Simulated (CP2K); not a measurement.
# GFN2-xTB run of CH3BClFO (SMILES OBC(F)Cl)

Aim: the vertical ionisation energy of CH3BClFO at GFN2-xTB, from 2 runs. 

The calculation is run with CP2K 2026.2.

2 further runs of the same task are left out: 1 that didn't finish, 1 set aside as unsound or not needed.

### Step 1. The structure to begin with

CH3BClFO has 8 atoms, charge 0, and is taken as a singlet. SMILES: `OBC(F)Cl`. The coordinates come from a GFN2-xTB relaxation. This is one conformer, not always the lowest.

Bond lengths: O1–B2 1.312 Å, B2–C3 1.617 Å, C3–F4 1.377 Å, C3–Cl5 1.797 Å, O1–H6 0.963 Å, B2–H7 1.167 Å, C3–H8 1.095 Å. Angles: O1–B2–C3 120.6°, B2–C3–F4 111.1°, B2–C3–Cl5 108.3°, F4–C3–Cl5 107.5°, O1–B2–H7 119.2°, C3–B2–H7 120.2°, B2–O1–H6 117.9°, B2–C3–H8 116.9°, F4–C3–H8 106.3°, Cl5–C3–H8 106.3°.

### Step 2. A single-point energy at GFN2-xTB

Input file molecule.xyz:

```xyz
8

O     -0.910350     0.220240     1.449220
B      0.239470     0.191010     0.817500
C      0.315790    -0.268180    -0.731350
F     -0.884300    -0.797640    -1.151500
Cl     0.644950     1.185890    -1.735190
H     -1.697630    -0.046630     0.963990
H      1.207500     0.517950     1.381280
H      1.084570    -1.002630    -0.993940
```

Input file mol.inp:

```
&GLOBAL
    PROJECT mol
    RUN_TYPE ENERGY
    PRINT_LEVEL MEDIUM
&END GLOBAL

&FORCE_EVAL
    METHOD QS
    &DFT
        ! Quickstep
        &QS
            METHOD XTB
            EPS_DEFAULT 1.0E-10
            &XTB
                GFN_TYPE TBLITE
                &TBLITE
                    METHOD GFN2
                &END TBLITE
                CHECK_ATOMIC_CHARGES F
            &END XTB
        &END QS
        ! isolated system
        &POISSON
            PERIODIC NONE
            POISSON_SOLVER ANALYTIC
        &END POISSON
        &SCF
            SCF_GUESS ATOMIC
            EPS_SCF 1.0E-07
            MAX_SCF 150
            ADDED_MOS 8
            &DIAGONALIZATION
                ALGORITHM STANDARD
            &END DIAGONALIZATION
            &MIXING
                METHOD DIRECT_P_MIXING
                ALPHA 0.4
            &END MIXING
        &END SCF
        ! extra output
        &PRINT
            &MOMENTS
                PERIODIC F
                REFERENCE COM
                MAX_MOMENT 1
            &END MOMENTS
            &MO ON
                ENERGIES T
                OCCUPATION_NUMBERS T
                NDIGITS 6
                &EACH
                    QS_SCF 0
                &END EACH
                ADD_LAST NUMERIC
            &END MO
            &HIRSHFELD OFF
            &END HIRSHFELD
        &END PRINT
    &END DFT
    ! structure
    &SUBSYS
        &CELL
            ABC 10.9 10.2 11.2
            PERIODIC NONE
        &END CELL
        &TOPOLOGY
            COORD_FILE_NAME molecule.xyz
            COORD_FILE_FORMAT XYZ
            &CENTER_COORDINATES
            &END CENTER_COORDINATES
        &END TOPOLOGY
    &END SUBSYS
&END FORCE_EVAL
```

Run with:

```bash
$ OMP_NUM_THREADS=1 cp2k.psmp mol.inp > mol.out
```

The log of the run:

```text
CP2K| version string:                                       CP2K version 2026.2
[...]
 GLOBAL| Method name                                                        CP2K
[...]
 GLOBAL| Run type                                                         ENERGY
[...]
                             - Atoms:                                          8
[...]
                             - Spherical basis functions:                     28
[...]
 Number of electrons:                                                         30
[...]
  *** SCF run converged in    20 steps ***
[...]
  Fermi energy:                                                -0.27642136449020
[...]
 TB_DIPOLE| Moment [Debye]          0.04690843      -0.88111691       1.95296887
 TB_DIPOLE| Derivative [a.u.]       0.00000000       0.00000000       0.00000000
[...]
 ENERGY| Total FORCE_EVAL ( QS ) energy [hartree]            -18.286754261158137
[...]
```

Wall time 0.28 s (1 thread of Arm Neoverse V1, shared host).

### Step 3. The doublet cation, same level

molecule.xyz is that of step 2.

Input file qs.inp:

```
&GLOBAL
 PROJECT_NAME qs
 RUN_TYPE ENERGY
 PRINT_LEVEL MEDIUM
&END GLOBAL
&FORCE_EVAL
 METHOD QS
 &DFT
  CHARGE 1
  MULTIPLICITY 2
  UKS T
  &QS
   METHOD XTB
   EPS_DEFAULT 1.0E-10
   &XTB
    GFN_TYPE TBLITE
    &TBLITE
     METHOD GFN2
    &END TBLITE
    CHECK_ATOMIC_CHARGES F
   &END XTB
  &END QS
  &POISSON
   PERIODIC NONE
   POISSON_SOLVER ANALYTIC
  &END POISSON
  &SCF
   SCF_GUESS ATOMIC
   EPS_SCF 1.0E-07
   MAX_SCF 150
   ADDED_MOS 4
   &DIAGONALIZATION
    ALGORITHM STANDARD
   &END DIAGONALIZATION
   &MIXING
    METHOD DIRECT_P_MIXING
    ALPHA 0.4
   &END MIXING
   &SMEAR ON
    METHOD FERMI_DIRAC
    ELECTRONIC_TEMPERATURE [K] 300
   &END SMEAR
  &END SCF
  &PRINT
   &MOMENTS
    PERIODIC F
    REFERENCE COM
    MAX_MOMENT 1
   &END MOMENTS
   &MO ON
    ENERGIES T
    OCCUPATION_NUMBERS T
    NDIGITS 6
    &EACH
     QS_SCF 0
    &END EACH
    ADD_LAST NUMERIC
   &END MO
   &HIRSHFELD OFF
   &END HIRSHFELD
  &END PRINT
 &END DFT
 &SUBSYS
  &CELL
   ABC 10.9 10.2 11.2
   PERIODIC NONE
  &END CELL
  &TOPOLOGY
   COORD_FILE_NAME molecule.xyz
   COORD_FILE_FORMAT XYZ
   &CENTER_COORDINATES
   &END CENTER_COORDINATES
  &END TOPOLOGY
 &END SUBSYS
&END FORCE_EVAL
```

Run with:

```bash
$ OMP_NUM_THREADS=1 cp2k.psmp -i qs.inp > qs.out 2>&1
```

The log of the run:

```text
CP2K| version string:                                       CP2K version 2026.2
[...]
 GLOBAL| Method name                                                        CP2K
[...]
 GLOBAL| Run type                                                         ENERGY
[...]
                             - Atoms:                                          8
[...]
                             - Spherical basis functions:                     28
[...]
 Number of electrons:                                                         15
[...]
  *** SCF run converged in    22 steps ***
[...]
  Fermi energy:                                                -0.65279166233403
[...]
 TB_DIPOLE| Moment [Debye]          1.42432797      -0.74308893       2.36496245
 TB_DIPOLE| Derivative [a.u.]       0.00000000       0.00000000       0.00000000
[...]
 ENERGY| Total FORCE_EVAL ( QS ) energy [hartree]            -17.754158490607836
[...]
```

Wall time 0.32 s (1 thread of Arm Neoverse V1, shared host).

### Step 4. Results

Level: GFN2-xTB.

| quantity | value |
| --- | --- |
| singlet CH3BClFO: total energy | -18.28675 Eh |
| singlet CH3BClFO: dipole moment (from atomic charges alone) | 2.14 D |
| singlet CH3BClFO: HOMO energy | -11.33 eV |
| singlet CH3BClFO: LUMO energy | -6.63 eV |
| singlet CH3BClFO: HOMO–LUMO gap | 4.70 eV |
| doublet cation: total energy | -17.75416 Eh |
| doublet cation: HOMO energy (highest over α and β) | -17.88 eV |
| doublet cation: LUMO energy (lowest over α and β) | -17.64 eV |
| vertical ionisation energy (to the doublet cation) | 14.493 eV |

What this shows: The vertical ionisation energy comes to 14.49 eV (334 kcal/mol). No empirical shift is applied, and without it xTB methods put this difference several eV too high. The dipole (singlet CH3BClFO) comes from point charges on the atoms alone, without atomic dipoles, so it is partial.
